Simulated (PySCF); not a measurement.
# NBrO (nitrosyl bromide) at CISD/STO-6G

Aim: the energy change on altering one bond length of NBrO (nitrosyl bromide) at CISD/STO-6G, from 2 runs. 

Program for the calculation: PySCF 2.14.0.

12 further runs of the same task are left out: 5 that didn't finish, 7 set aside as unsound or not needed.

## 1. The system as given

The species is NBrO (3 atoms), meant as a singlet with charge 0. SMILES: `O=NBr`. The coordinates come from a GFN2-xTB relaxation.

Bond lengths: O1–N2 1.157 Å, N2–Br3 1.983 Å. Angles: O1–N2–Br3 116.9°.

## 2. The energy at CISD/STO-6G

Contents of calc.py:

```python
from pyscf import gto, scf, ci

molecule = gto.M(
    atom=[
    ('O', (0.940720, -0.638530, 0.448830)),
    ('N', (-0.074760, -0.582070, -0.103500)),
    ('Br', (-0.865960, 1.220600, -0.345330)),
],
    verbose=3,
    spin=0,
    max_memory=1860,
    basis='sto-6g',
)

mf = scf.RHF(molecule)
mf.conv_tol = 1e-10
mf.kernel()
if not mf.converged:
    mf = mf.newton().run(mf.mo_coeff, mf.mo_occ)

cisd = ci.CISD(mf, frozen=11)
cisd.kernel()
energy = cisd.e_tot
print('E(%s) = %.9f' % ('CISD', energy))
```

On the command line:

```
$ OMP_NUM_THREADS=1 python calc.py
```

The program printed:

```text
converged SCF energy = -2688.35992313907
E(RCISD) = -2688.5146897015  E_corr = -0.1547665624295087
E(CISD) = -2688.514689702
```

Wall time 1.5 s (1 thread of AMD EPYC 7R43 (Zen 3), shared host); peak memory 0.1 GiB.

## 3. The distorted shape at the same level

Contents of input.py:

```python
from pyscf import gto, scf, ci

molecule = gto.Mole()
molecule.atom = 'O 1.573672 -2.080647 0.642291; N 0.558192 -2.024187 0.089961; Br -0.865960 1.220600 -0.345330'
molecule.basis = 'sto-6g'
molecule.verbose = 3
molecule.max_memory = 1860
molecule.build()

mf = scf.RHF(molecule)
mf.conv_tol = 1e-10
mf.kernel()
if not mf.converged:
    mf = mf.newton().run(mf.mo_coeff, mf.mo_occ)

cisd = ci.CISD(mf, frozen=11)
cisd.kernel()
e_tot = cisd.e_tot
print('Final energy', e_tot)
```

On the command line:

```
$ OMP_NUM_THREADS=1 python input.py
```

The program printed:

```text
converged SCF energy = -2688.16966880723
E(RCISD) = -2688.427156746997  E_corr = -0.2574879397625769
Final energy -2688.427156746997
```

Run time: 1.4 s. Hardware: 1 thread of AMD EPYC 7R43 (Zen 3), shared host; peak memory 0.1 GiB.

## 4. Summary of results

At CISD/STO-6G, 11 core orbitals frozen:

| quantity | value |
| --- | --- |
| first shape: total energy | -2688.51469 Eh |
| first shape: dipole moment (Hartree–Fock density) | 0.82 D |
| first shape: HOMO energy (Hartree–Fock orbitals) | -8.51 eV |
| first shape: LUMO energy (Hartree–Fock orbitals) | 4.74 eV |
| first shape: HOMO–LUMO gap (Hartree–Fock orbitals) | 13.24 eV |
| first shape: correlation energy (11 core orbitals frozen) | -154.8 mEh |
| distorted shape: total energy | -2688.42716 Eh |
| distorted shape: dipole moment (Hartree–Fock density) | 5.89 D |
| distorted shape: HOMO energy (Hartree–Fock orbitals) | -4.48 eV |
| distorted shape: LUMO energy (Hartree–Fock orbitals) | -0.80 eV |
| distorted shape: HOMO–LUMO gap (Hartree–Fock orbitals) | 3.68 eV |
| distorted shape: correlation energy (11 core orbitals frozen) | -257.5 mEh |
| energy change with the N2–Br3 bond stretched from 1.983 to 3.570 Å | 2.382 eV |

In words: One bond (distorted shape) is far stretched, which a spin-restricted single reference describes badly; a broken-symmetry solution may lie lower. With the N2–Br3 bond stretched from 1.983 to 3.570 Å the energy rises by 2.38 eV (230 kJ/mol). The first shape isn't relaxed at this level, so the change isn't measured from a minimum. A restricted reference can't describe the breaking bond well at this length. The minimal basis adds a large error of its own. Mulliken charges (distorted shape) of the mean-field density run from -0.32 on Br3 to +0.27 on N2; they depend strongly on the basis.
